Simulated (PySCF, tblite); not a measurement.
# C3H7FSeSi: geometry, infrared bands and NMR shifts

Wanted: the infrared bands and NMR shifts of C3H7FSeSi (`F/C=C/C[Se][SiH3]`), by calculation.

Computed with tblite 0.8.0 and PySCF 2.14.0, with density-fitted response routines of our own, on a single molecule in the gas phase. Atoms are numbered from 0 throughout.

### 1 Starting geometry

13 atoms, charge 0, multiplicity 1; geometry from: force field or distance geometry start.

Bonds of the start (Å): F0–C1 1.37, C1–C2 1.34, C2–C3 1.47, C3–Se4 1.94, Se4–Si5 2.27, C1–H6 1.07, C2–H7 1.09, C3–H8 1.10, C3–H9 1.14, Si5–H10 1.47, Si5–H11 1.49, Si5–H12 1.50.

### 2 Geometry optimisation with GFN2-xTB

The job: settings as JSON, then the geometry in Å.

```
{"job": {"kind": "relax", "xc": "GFN2-xTB", "basis": "xTB"}, "charge": 0, "multiplicity": 1}
F     -2.099500     2.382900     0.200700
C     -1.667700     1.234100    -0.400000
C     -1.397000     0.168000     0.369800
C     -0.922800    -1.120600    -0.166500
Se     0.792400    -1.652900     0.574900
Si     2.417100    -0.119000     0.182300
H     -1.510400     1.146100    -1.458400
H     -1.548100     0.248700     1.443900
H     -0.901600    -1.109300    -1.263100
H     -1.662800    -1.922500     0.156600
H      1.943000     1.065300    -0.542500
H      3.552500    -0.699700    -0.581300
H      3.000500     0.379400     1.465800
```

The run is started by

```bash
$ OMP_NUM_THREADS=1 python probes_run.py task.json out
```

The driver reads the jobs from task.json and runs them one after another.

The log of the run:

```text
step      E/eV     max force
  0    -533.60590    1.925
  1    -533.71544    1.530
  2    -533.77926    0.678
  3    -533.80540    0.428
  4    -533.82430    0.475
  5    -533.83937    0.393
  6    -533.84756    0.197
  7    -533.85238    0.165
  8    -533.85730    0.242
  9    -533.86264    0.298
 10    -533.86731    0.213
 11    -533.87058    0.166
 12    -533.87345    0.158
 13    -533.87701    0.236
 14    -533.88075    0.227
 15    -533.88364    0.147
 16    -533.88601    0.163
 17    -533.88911    0.197
 18    -533.89399    0.269
 19    -533.90043    0.291
 20    -533.90621    0.193
 21    -533.90994    0.174
 22    -533.91244    0.154
 23    -533.91447    0.116
 24    -533.91615    0.119
 25    -533.91742    0.103
 26    -533.91845    0.107
 27    -533.91935    0.074
 28    -533.92010    0.063
 29    -533.92075    0.068
 30    -533.92147    0.096
 31    -533.92235    0.101
 32    -533.92326    0.085
 33    -533.92395    0.071
 34    -533.92443    0.068
 35    -533.92482    0.048
 36    -533.92518    0.050
 37    -533.92546    0.048
 38    -533.92571    0.044
 39    -533.92599    0.056
 40    -533.92635    0.058
 41    -533.92674    0.054
 42    -533.92706    0.066
 43    -533.92734    0.065
 44    -533.92769    0.060
 45    -533.92816    0.075
 46    -533.92867    0.073
 47    -533.92908    0.059
 48    -533.92942    0.056
 49    -533.92989    0.060
 50    -533.93062    0.095
 51    -533.93153    0.102
 52    -533.93225    0.065
 53    -533.93266    0.049
 54    -533.93291    0.041
 55    -533.93321    0.059
 56    -533.93358    0.054
 57    -533.93391    0.047
 58    -533.93418    0.056
 59    -533.93447    0.053
 60    -533.93482    0.070
 61    -533.93516    0.061
 62    -533.93536    0.034
 63    -533.93543    0.016
 64    -533.93547    0.012
 65    -533.93550    0.011
 66    -533.93553    0.014
 67    -533.93556    0.012
 68    -533.93559    0.014
 69    -533.93561    0.011
 70    -533.93562    0.009
```

Along the way: (not every step is listed)

| step | energy from step 0 (eV) | largest force (eV/Å) |
| --- | --- | --- |
| 0 | 0.0000 | 1.9250 |
| 1 | -0.1095 | 1.5301 |
| 2 | -0.1734 | 0.6785 |
| 3 | -0.1995 | 0.4283 |
| 4 | -0.2184 | 0.4749 |
| 5 | -0.2335 | 0.3928 |
| 6 | -0.2417 | 0.1966 |
| 7 | -0.2465 | 0.1650 |
| 8 | -0.2514 | 0.2422 |
| 13 | -0.2711 | 0.2359 |
| 18 | -0.2881 | 0.2688 |
| 23 | -0.3086 | 0.1163 |
| 28 | -0.3142 | 0.0631 |
| 33 | -0.3180 | 0.0714 |
| 38 | -0.3198 | 0.0437 |
| 43 | -0.3214 | 0.0651 |
| 48 | -0.3235 | 0.0559 |
| 53 | -0.3268 | 0.0493 |
| 58 | -0.3283 | 0.0556 |
| 63 | -0.3295 | 0.0156 |
| 65 | -0.3296 | 0.0112 |
| 66 | -0.3296 | 0.0140 |
| 67 | -0.3297 | 0.0124 |
| 68 | -0.3297 | 0.0137 |
| 69 | -0.3297 | 0.0109 |
| 70 | -0.3297 | 0.0093 |

Distances of close pairs at the start and the end, largest changes first:

| bond | before (Å) | after (Å) | change (Å) |
| --- | --- | --- | --- |
| C3–Se4 | 1.943 | 2.003 | +0.060 |
| C3–H9 | 1.138 | 1.091 | -0.047 |
| Si5–H12 | 1.495 | 1.457 | -0.039 |
| Si5–H11 | 1.486 | 1.459 | -0.027 |
| F0–C1 | 1.366 | 1.342 | -0.024 |
| C1–C2 | 1.343 | 1.322 | -0.021 |
| Se4–Si5 | 2.269 | 2.282 | +0.014 |
| Si5–H10 | 1.467 | 1.458 | -0.009 |

The next job starts from the end point, and lists it.

### 3 Infrared spectrum with GFN2-xTB

The job: settings as JSON, then the geometry in Å.

```
{"job": {"kind": "ir", "xc": "GFN2-xTB", "basis": "xTB"}, "charge": 0, "multiplicity": 1}
F     -1.858405     2.393407     0.178777
C     -1.423015     1.233415    -0.337398
C     -1.361136     0.128739     0.385999
C     -0.869980    -1.158146    -0.140618
Se     0.816588    -1.724882     0.779419
Si     2.236697    -0.055033     0.144389
H     -1.169017     1.327171    -1.384062
H     -1.654057     0.155590     1.426019
H     -0.662160    -1.121268    -1.209526
H     -1.563749    -1.970704     0.079631
H      1.433690     0.913735    -0.591925
H      3.267787    -0.639644    -0.706591
H      2.802367     0.518109     1.358159
```

The log of the run:

```text
mode    cm-1     km/mol
  1     -80.1      0.47
  2      47.9      5.18
  3      78.1      0.99
  4     140.1      0.64
  5     175.6      2.48
  6     281.3      0.97
  7     301.5      0.47
  8     368.8     25.93
  9     492.5      7.44
 10     519.8     33.58
 11     523.4     34.19
 12     571.4      7.27
 13     732.0     53.88
 14     748.7    321.99
 15     757.8    362.59
 16     769.8    211.31
 17     823.4      5.54
 18     976.8     31.17
 19    1034.1     39.02
 20    1123.1    147.54
 21    1133.5     16.71
 22    1160.1     16.93
 23    1242.9      9.78
 24    1257.2      2.86
 25    1416.5      4.25
 26    1708.2     72.87
 27    2297.9    221.78
 28    2307.6    165.33
 29    2320.4    225.87
 30    2967.3      3.91
 31    2979.5     13.98
 32    3069.5     17.62
 33    3089.3     14.32
```

The strongest bands and the atoms that carry them (share of the mass-weighted mode):

| cm⁻¹ | km/mol | atoms |
| --- | --- | --- |
| 749 | 322.0 | H10 45 %, H12 42 % |
| 758 | 362.6 | H10 46 %, H11 32 %, H12 15 % |
| 770 | 211.3 | H11 55 %, H12 34 % |
| 1123 | 147.5 | C1 35 %, F0 25 %, H9 16 %, H6 12 % |
| 1708 | 72.9 | C2 49 %, C1 45 % |
| 2298 | 221.8 | H11 97 % |
| 2308 | 165.3 | H10 94 % |
| 2320 | 225.9 | H12 94 % |

### 4 Shielding tensors: PBE0/pcSseg-1

Same as in step 3 but for these lines:

```diff
@@ -1,2 +1,2 @@
-{"job": {"kind": "ir", "xc": "GFN2-xTB", "basis": "xTB"}, "charge": 0, "multiplicity": 1}
+{"job": {"kind": "nmr", "xc": "PBE0", "basis": "pcSseg-1"}, "charge": 0, "multiplicity": 1}
 F     -1.858405     2.393407     0.178777
```

Level: GIAO PBE0/pcSseg-1 NMR shielding, non-relativistic, gas phase.

The log of the run:

```text
coarse grid: 51888 points
cycle   1  E = -2908.4203326745  dE = -4.934e-01  |g| = 7.707e-01  |ddm| = 3.344e+00
cycle   2  E = -2908.4049137616  dE =  1.542e-02  |g| = 6.521e-01  |ddm| = 7.302e-01
cycle   3  E = -2908.4576790720  dE = -5.277e-02  |g| = 2.115e-01  |ddm| = 5.078e-01
cycle   4  E = -2908.4658926946  dE = -8.214e-03  |g| = 4.457e-02  |ddm| = 1.512e-01
cycle   5  E = -2908.4662010247  dE = -3.083e-04  |g| = 1.757e-02  |ddm| = 4.463e-02
cycle   6  E = -2908.4662666957  dE = -6.567e-05  |g| = 2.819e-03  |ddm| = 1.643e-02
cycle   7  E = -2908.4662682377  dE = -1.542e-06  |g| = 7.699e-04  |ddm| = 3.276e-03
final grid: 107832 points
cycle   8  E = -2908.4662734015  dE =  4.335e-08  |g| = 1.032e-03  |ddm| = 2.605e-03
cycle   9  E = -2908.4662732269  dE =  1.746e-07  |g| = 1.437e-03  |ddm| = 2.727e-03
cycle  10  E = -2908.4662736501  dE = -4.232e-07  |g| = 1.430e-04  |ddm| = 1.444e-03
cycle  11  E = -2908.4662736545  dE = -4.446e-09  |g| = 2.911e-05  |ddm| = 1.533e-04
cycle  12  E = -2908.4662736547  dE = -1.710e-10  |g| = 6.239e-06  |ddm| = 2.795e-05
converged SCF energy = -2908.4662736547

GIAO shielding tensors (ppm)
atom      isotropic    diamagn.    paramagn.     s11        s22        s33       span
  0 F      294.941     470.311    -175.370    208.625    293.330    382.868    174.243
  1 C       27.235     251.641    -224.406    -59.854     67.504     74.055    133.908
  2 C       69.434     257.371    -187.937    -27.451     83.347    152.407    179.858
  3 C      157.358     247.301     -89.943    133.492    162.495    176.087     42.595
  4 Se    1973.669    3001.043   -1027.374   1489.384   1771.054   2660.569   1171.184
  5 Si     414.134     879.194    -465.060    374.544    409.143    458.717     84.173
  6 H       24.841      30.644      -5.803     22.498     23.240     28.785      6.287
  7 H       26.116      30.956      -4.840     22.937     25.797     29.616      6.679
  8 H       28.818      30.901      -2.083     22.443     27.634     36.376     13.933
  9 H       28.559      29.277      -0.718     21.613     26.869     37.196     15.583
 10 H       27.283      30.243      -2.961     23.379     27.209     31.260      7.881
 11 H       27.089      28.362      -1.272     22.349     24.903     34.017     11.668
 12 H       27.265      28.565      -1.299     22.521     25.075     34.199     11.679
```

Wall time 26 s (1 thread of Arm Neoverse V1, shared host); peak memory 0.72 GiB.

The references, computed at this level on geometries of the same kind, shield at (ppm): ¹H TMS 31.72, ¹³C TMS 186.9, ²⁹Si TMS 349.2, ¹⁹F CFCl3 170.9, ⁷⁷Se Me2Se 1758. Their shielding less the atom's gives the shift. The references are single molecules in the gas phase, so shifts against H2O, NH3, PH3, H3PO4 or CFCl3 are not on the usual liquid scales and can be off by tens of ppm. Atoms listed in one row are averaged.

| atoms | environment | σ (ppm) | δ (ppm) |
| --- | --- | --- | --- |
| C1 | alkene CH | 27.2 | 159.7 |
| C2 | alkene CH | 69.4 | 117.5 |
| C3 | allylic sp3 CH2 bonded to Se | 157.4 | 29.6 |
| H6 | hydrogen on an alkene CH | 24.84 | 6.88 |
| H7 | hydrogen on an alkene CH | 26.12 | 5.60 |
| H10, H11, H12 | hydrogen on a silicon bonded to Se | 27.21 | 4.50 |
| H8, H9 | hydrogen on an allylic sp3 CH2 bonded to Se | 28.69 | 3.03 |
| F0 | vinylic fluorine | 294.9 | -124.0 |
| Se4 | selenium bonded to C, Si | 1974 | -215 |
| Si5 | silicon bonded to Se, 3 H | 414.1 | -65.0 |

The run also stored atomic charges by several schemes (e):

| atoms | Mulliken | IAO | Hirshfeld | ESP fit |
| --- | --- | --- | --- | --- |
| F0 | -0.28 | -0.27 | -0.09 | -0.16 |
| C1 | 0.25 | 0.14 | 0.04 | 0.01 |
| C2 | -0.21 | -0.20 | -0.08 | -0.17 |
| C3 | -0.25 | -0.34 | -0.07 | -0.60 |
| Se4 | -0.37 | -0.13 | -0.07 | -0.20 |
| Si5 | 0.52 | 0.48 | 0.27 | 0.42 |

Mayer bond orders: F0–C1 0.94, C1–C2 1.85, C2–C3 1.02, C3–Se4 0.99, Se4–Si5 0.94.

### 5 Summary of results

| quantity | value |
| --- | --- |
| strongest single infrared mode (GFN2-xTB) | 758 cm⁻¹, 363 km/mol |
| zero-point energy (GFN2-xTB) | 53.5 kcal/mol |
| ¹³C shifts against TMS (PBE0/pcSseg-1) | 159.7, 117.5, 29.6 ppm |
| ¹H shifts against TMS (PBE0/pcSseg-1, means over atoms taken as alike) | 6.88, 5.60, 4.50, 3.03 ppm |
| ¹⁹F shifts against CFCl3 (PBE0/pcSseg-1) | -124.0 ppm |
| ⁷⁷Se shifts against Me2Se (PBE0/pcSseg-1) | -215 ppm |
| ²⁹Si shifts against TMS (PBE0/pcSseg-1) | -65.0 ppm |

In words: Over 70 steps the energy fell by 0.330 eV; of the close pairs, C3–Se4 changed most, 1.943 to 2.003 Å. The lowest mode is imaginary (80i cm⁻¹), so the xTB geometry is not a minimum. The strongest single mode, at 758 cm⁻¹, moves mainly H10 and H11. GFN2-xTB is a fitted tight-binding method: band positions and strengths are rough. Its intensities can rank the bands wrongly. At PBE0/pcSseg-1: The largest span, 1171 ppm, is at Se4, where the paramagnetic term is -1027 ppm. Spin-orbit coupling is left out, which matters for shieldings and couplings at and beside the heavy atoms.
